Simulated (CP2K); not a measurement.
# C9H12F3Os− (SMILES C=[CH][Os-]([CH]=C)([CH]=C)([CH]=C)[C](F)(F)F): rPW86PBE-D4/SZV-MOLOPT-SR-GTH (core potential, ngrids 4)

Aim: the energy difference between two shapes of C9H12F3Os− at rPW86PBE-D4/SZV-MOLOPT-SR-GTH (core potential, ngrids 4), from 2 runs. 

The calculation is run with CP2K 2026.2.

1 further run of the same task is left out (set aside as unsound or not needed).

**1. The structure to begin with**

C9H12F3Os−: 25 atoms, total charge -1, spin state singlet. SMILES: `C=[CH][Os-]([CH]=C)([CH]=C)([CH]=C)[C](F)(F)F`. Geometry: a GFN2-xTB relaxation, a rough one for these elements and not checked as a minimum. This is one conformer, not always the lowest.

Some bond lengths: Os1–C2 2.092 Å, C2–C3 1.329 Å, Os1–C7 2.099 Å, C7–F8 1.392 Å, C7–F9 1.391 Å, C7–F10 1.390 Å, Os1–C11 2.001 Å, C11–C12 1.323 Å, Os1–C16 2.001 Å, C16–C17 1.323 Å, Os1–C21 2.006 Å, C21–C22 1.324 Å, C2–H4 1.101 Å, C3–H5 1.082 Å, C3–H6 1.089 Å, C11–H13 1.106 Å. Some angles: Os1–C2–C3 129.2°, C2–Os1–C7 178.9°, C2–Os1–C11 85.6°, C2–Os1–C16 81.7°, C2–Os1–C21 87.1°, C7–Os1–C11 95.4°, C7–Os1–C16 97.4°, C7–Os1–C21 92.7°, C11–Os1–C16 120.5°, C11–Os1–C21 117.6°.

**2. Energy and forces at rPW86PBE-D4/SZV-MOLOPT-SR-GTH (core potential, ngrids 4)**

job.inp

```
&GLOBAL
    PROJECT_NAME job
    RUN_TYPE ENERGY_FORCE
    PRINT_LEVEL MEDIUM
&END GLOBAL

&FORCE_EVAL
    METHOD QUICKSTEP
    &DFT
        BASIS_SET_FILE_NAME BASIS_MOLOPT
        POTENTIAL_FILE_NAME GTH_POTENTIALS
        CHARGE -1
        MULTIPLICITY 1
        ! Quickstep
        &QS
            METHOD GPW
            EPS_DEFAULT 1.0E-10
        &END QS
        ! plane-wave cutoff in Ry
        &MGRID
            CUTOFF 450
            REL_CUTOFF 60
            NGRIDS 4
        &END MGRID
        ! cluster boundary conditions
        &POISSON
            PERIODIC NONE
            POISSON_SOLVER MULTIPOLE
        &END POISSON
        ! SCF settings
        &SCF
            SCF_GUESS ATOMIC
            EPS_SCF 1.0E-07
            MAX_SCF 30
            &OT ON
                MINIMIZER CG
                PRECONDITIONER FULL_ALL
            &END OT
            &OUTER_SCF
                EPS_SCF 1.0E-07
                MAX_SCF 5
            &END OUTER_SCF
        &END SCF
        &XC
            &XC_FUNCTIONAL
                &GGA_X_RPW86
                &END GGA_X_RPW86
                &GGA_C_PBE
                &END GGA_C_PBE
            &END XC_FUNCTIONAL
            &VDW_POTENTIAL
                POTENTIAL_TYPE PAIR_POTENTIAL
                &PAIR_POTENTIAL
                    TYPE DFTD4
                    REFERENCE_FUNCTIONAL rPW86PBE
                &END PAIR_POTENTIAL
            &END VDW_POTENTIAL
        &END XC
        &PRINT
            &MOMENTS
                PERIODIC F
                REFERENCE COM
                MAX_MOMENT 1
            &END MOMENTS
            &MO_CUBES
                NLUMO 1
                NHOMO -1
                WRITE_CUBE F
            &END MO_CUBES
            &HIRSHFELD OFF
            &END HIRSHFELD
        &END PRINT
    &END DFT
    &SUBSYS
        &CELL
            ABC [angstrom] 16.3 16.9 15.9
            PERIODIC NONE
        &END CELL
        &COORD
            Os    -0.254260    -0.040980     0.225700
            C      0.798240     0.064830    -1.579390
            C      2.090560     0.296090    -1.786130
            H      0.235190    -0.103640    -2.509940
            H      2.789430     0.471920    -0.979500
            H      2.543090     0.322540    -2.776820
            C     -1.317710    -0.184660     2.030120
            F     -0.508120    -0.262040     3.159510
            F     -2.110960    -1.320680     2.155220
            F     -2.201010     0.833970     2.366530
            C      0.718330     1.639000     0.713050
            C      0.437090     2.906550     0.458640
            H      1.545120     1.400480     1.407310
            H     -0.347440     3.187940    -0.231180
            H      0.974410     3.736040     0.906220
            C      0.666600    -1.814590     0.325430
            C      1.849670    -2.120340     0.833450
            H     -0.028060    -2.627510     0.045590
            H      2.572170    -1.357010     1.090700
            H      2.178100    -3.139950     1.006040
            C     -1.931440     0.139250    -0.859960
            C     -2.584850    -0.782940    -1.550040
            H     -2.381260     1.141660    -0.743830
            H     -2.176470    -1.773760    -1.704690
            H     -3.556430    -0.612160    -2.002060
        &END COORD
        &TOPOLOGY
            &CENTER_COORDINATES
            &END CENTER_COORDINATES
        &END TOPOLOGY
        &KIND Os
            BASIS_SET SZV-MOLOPT-SR-GTH-q16
            POTENTIAL GTH-PBE-q16
        &END KIND
        &KIND C
            BASIS_SET SZV-MOLOPT-SR-GTH-q4
            POTENTIAL GTH-PBE-q4
        &END KIND
        &KIND H
            BASIS_SET SZV-MOLOPT-SR-GTH-q1
            POTENTIAL GTH-PBE-q1
        &END KIND
        &KIND F
            BASIS_SET SZV-MOLOPT-SR-GTH-q7
            POTENTIAL GTH-PBE-q7
        &END KIND
    &END SUBSYS
    ! extra output
    &PRINT
        &FORCES ON
        &END FORCES
    &END PRINT
&END FORCE_EVAL
```

The run is started by

```
$ OMP_NUM_THREADS=4 cp2k.psmp -i job.inp > job.out 2>&1
```

Log:

```text
CP2K| version string:                                       CP2K version 2026.2
[...]
 GLOBAL| Method name                                                        CP2K
[...]
 GLOBAL| Run type                                                   ENERGY_FORCE
[...]
 DFT| Spin restricted Kohn-Sham (RKS) calculation                            RKS
 DFT| Multiplicity                                                             1
[...]
 DFT| Charge                                                                  -1
[...]
 FUNCTIONAL| GGA_C_PBE:
[...]
 FUNCTIONAL| GGA_X_RPW86:
[...]
 QS| Method:                                                                 GPW
[...]
 QS| Density cutoff [a.u.]:                                                225.0
[...]
 QS| Relative density cutoff [a.u.]:                                        30.0
[...]
                             - Atoms:                                         25
[...]
                             - Spherical basis functions:                     70
[...]
 Number of electrons:                                                         86
[...]
     1 OT CG       0.15E+00    3.6     0.15612249      -216.6908842613 -2.17E+02
[...]
     4 OT CG       0.73E-01    4.0     0.00000009      -222.7673780025 -3.29E-11
  *** SCF run converged in     4 steps ***
[...]
  Overlap energy of the core charge distribution:               0.00000818155806
  Self energy of the core charge distribution:               -468.75549296462503
  Core Hamiltonian energy:                                    132.71861492644007
  Hartree energy:                                             158.23427518474693
  Exchange-correlation energy:                                -44.92705132454119
  Dispersion energy:                                           -0.03773200609555
  Total energy:                                              -222.76737800251669
[...]
  Dipole moment [Debye]
    X=  0.3195222E+00 Y=  0.1585350E-01 Z= -0.1513770E+01  Total=      1.5472058
[...]
 HOMO - LUMO gap [eV] :    3.083056
[...]
 ENERGY| Total FORCE_EVAL ( QS ) energy [hartree]           -222.767378002518285
[...]
```

It took 3.9 min on 4 threads of Intel Xeon 6975P-C (Granite Rapids), shared host; peak memory 3.9 GiB.

**3. The distorted shape, same level**

job.inp

```
&FORCE_EVAL
  METHOD Quickstep
  &DFT
    BASIS_SET_FILE_NAME BASIS_MOLOPT
    POTENTIAL_FILE_NAME GTH_POTENTIALS
    CHARGE -1
    MULTIPLICITY 1
    &QS
      METHOD GPW
      EPS_DEFAULT 1.0E-10
    &END QS
    &MGRID
      CUTOFF 450
      REL_CUTOFF 60
      NGRIDS 4
    &END MGRID
    &POISSON
      PERIODIC NONE
      POISSON_SOLVER MULTIPOLE
    &END POISSON
    &SCF
      SCF_GUESS ATOMIC
      EPS_SCF 1.0E-07
      MAX_SCF 30
      &OT ON
        MINIMIZER CG
        PRECONDITIONER FULL_ALL
      &END OT
      &OUTER_SCF
        EPS_SCF 1.0E-07
        MAX_SCF 5
      &END OUTER_SCF
    &END SCF
    &XC
      &XC_FUNCTIONAL
        &GGA_X_RPW86
        &END GGA_X_RPW86
        &GGA_C_PBE
        &END GGA_C_PBE
      &END XC_FUNCTIONAL
      &VDW_POTENTIAL
        POTENTIAL_TYPE PAIR_POTENTIAL
        &PAIR_POTENTIAL
          TYPE DFTD4
          REFERENCE_FUNCTIONAL rPW86PBE
        &END PAIR_POTENTIAL
      &END VDW_POTENTIAL
    &END XC
    &PRINT
      &MOMENTS
        PERIODIC F
        REFERENCE COM
        MAX_MOMENT 1
      &END MOMENTS
      &MO_CUBES
        NLUMO 1
        NHOMO -1
        WRITE_CUBE F
      &END MO_CUBES
      &HIRSHFELD OFF
      &END HIRSHFELD
    &END PRINT
  &END DFT
  &SUBSYS
    &CELL
      ABC [angstrom] 16.3 16.9 16
      PERIODIC NONE
    &END CELL
    &COORD
      Os    -0.285045    -0.040196     0.227351
      C      0.810351     0.068168    -1.614136
      C      2.092114     0.311566    -1.762863
      H      0.256049    -0.112800    -2.516310
      H      2.789739     0.490453    -0.988365
      H      2.563349     0.312773    -2.803627
      C     -1.340442    -0.139711     2.014867
      F     -0.488202    -0.275192     3.165191
      F     -2.118600    -1.261815     2.149041
      F     -2.211458     0.813111     2.325727
      C      0.743660     1.679155     0.700332
      C      0.450035     2.891870     0.467069
      H      1.518306     1.385158     1.424298
      H     -0.381790     3.172030    -0.261969
      H      0.955831     3.739044     0.927558
      C      0.651650    -1.818927     0.339755
      C      1.831274    -2.165786     0.834403
      H     -0.026647    -2.617865     0.052523
      H      2.566223    -1.351099     1.124233
      H      2.180433    -3.153194     1.006345
      C     -1.921795     0.131179    -0.875005
      C     -2.590092    -0.784696    -1.543153
      H     -2.351028     1.158608    -0.730537
      H     -2.162073    -1.774307    -1.737745
      H     -3.523833    -0.632363    -2.014863
    &END COORD
    &TOPOLOGY
      &CENTER_COORDINATES
      &END CENTER_COORDINATES
    &END TOPOLOGY
    &KIND Os
      BASIS_SET SZV-MOLOPT-SR-GTH-q16
      POTENTIAL GTH-PBE-q16
    &END KIND
    &KIND C
      BASIS_SET SZV-MOLOPT-SR-GTH-q4
      POTENTIAL GTH-PBE-q4
    &END KIND
    &KIND H
      BASIS_SET SZV-MOLOPT-SR-GTH-q1
      POTENTIAL GTH-PBE-q1
    &END KIND
    &KIND F
      BASIS_SET SZV-MOLOPT-SR-GTH-q7
      POTENTIAL GTH-PBE-q7
    &END KIND
  &END SUBSYS
  &PRINT
    &FORCES ON
    &END FORCES
  &END PRINT
&END FORCE_EVAL

&GLOBAL
  PROJECT job
  RUN_TYPE ENERGY_FORCE
  PRINT_LEVEL MEDIUM
&END GLOBAL
```

The run is started by

```
$ OMP_NUM_THREADS=4 cp2k.psmp -i job.inp -o job.out
```

Log:

```text
CP2K| version string:                                       CP2K version 2026.2
[...]
 GLOBAL| Method name                                                        CP2K
[...]
 GLOBAL| Run type                                                   ENERGY_FORCE
[...]
 DFT| Spin restricted Kohn-Sham (RKS) calculation                            RKS
 DFT| Multiplicity                                                             1
[...]
 DFT| Charge                                                                  -1
[...]
 FUNCTIONAL| GGA_C_PBE:
[...]
 FUNCTIONAL| GGA_X_RPW86:
[...]
 QS| Method:                                                                 GPW
[...]
 QS| Density cutoff [a.u.]:                                                225.0
[...]
 QS| Relative density cutoff [a.u.]:                                        30.0
[...]
                             - Atoms:                                         25
[...]
                             - Spherical basis functions:                     70
[...]
 Number of electrons:                                                         86
[...]
     1 OT CG       0.15E+00    3.8     0.15895124      -216.6367330916 -2.17E+02
[...]
     5 OT CG       0.41E-01    4.4     0.00000007      -222.7270486201  5.97E-13
  *** SCF run converged in     5 steps ***
[...]
  Overlap energy of the core charge distribution:               0.00001163085852
  Self energy of the core charge distribution:               -468.75549296462503
  Core Hamiltonian energy:                                    132.85365480107160
  Hartree energy:                                             158.16157242677593
  Exchange-correlation energy:                                -44.94913727528301
  Dispersion energy:                                           -0.03765723890409
  Total energy:                                              -222.72704862010613
[...]
  Dipole moment [Debye]
    X= -0.2141770E-01 Y=  0.5955241E+00 Z= -0.1336977E+01  Total=      1.4637676
[...]
 HOMO - LUMO gap [eV] :    2.881433
[...]
 ENERGY| Total FORCE_EVAL ( QS ) energy [hartree]           -222.727048620105336
[...]
```

Run time: 3.6 min. Hardware: 4 threads of Intel Xeon 6975P-C (Granite Rapids), shared host; peak memory 3.9 GiB.

**4. Summary of results**

At rPW86PBE-D4/SZV-MOLOPT-SR-GTH (core potential, ngrids 4):

```
                                                              quantity          value
                                             first shape: total energy  -222.76738 Eh
                                              first shape: HOMO energy        0.98 eV
                                              first shape: LUMO energy        4.06 eV
    first shape: HOMO–LUMO gap (to an unbound level, set by the basis)        3.08 eV
                                        first shape: dispersion energy  -99.07 kJ/mol
                                 first shape: largest force on an atom     7.323 eV/Å
                                         distorted shape: total energy  -222.72705 Eh
                                          distorted shape: HOMO energy        1.19 eV
                                          distorted shape: LUMO energy        4.07 eV
distorted shape: HOMO–LUMO gap (to an unbound level, set by the basis)        2.88 eV
                                    distorted shape: dispersion energy  -98.87 kJ/mol
                                energy change with the atoms displaced       1.097 eV
```

With the atoms displaced the energy rises by 1.10 eV (106 kJ/mol). The first shape isn't relaxed at this level, so the change isn't measured from a minimum. The minimal basis adds a large error of its own. The HOMO (first shape) lies at positive energy, 0.98 eV; only total energies tell whether the electron is bound. The HOMO (distorted shape) lies at positive energy, 1.19 eV; only total energies tell whether the electron is bound.
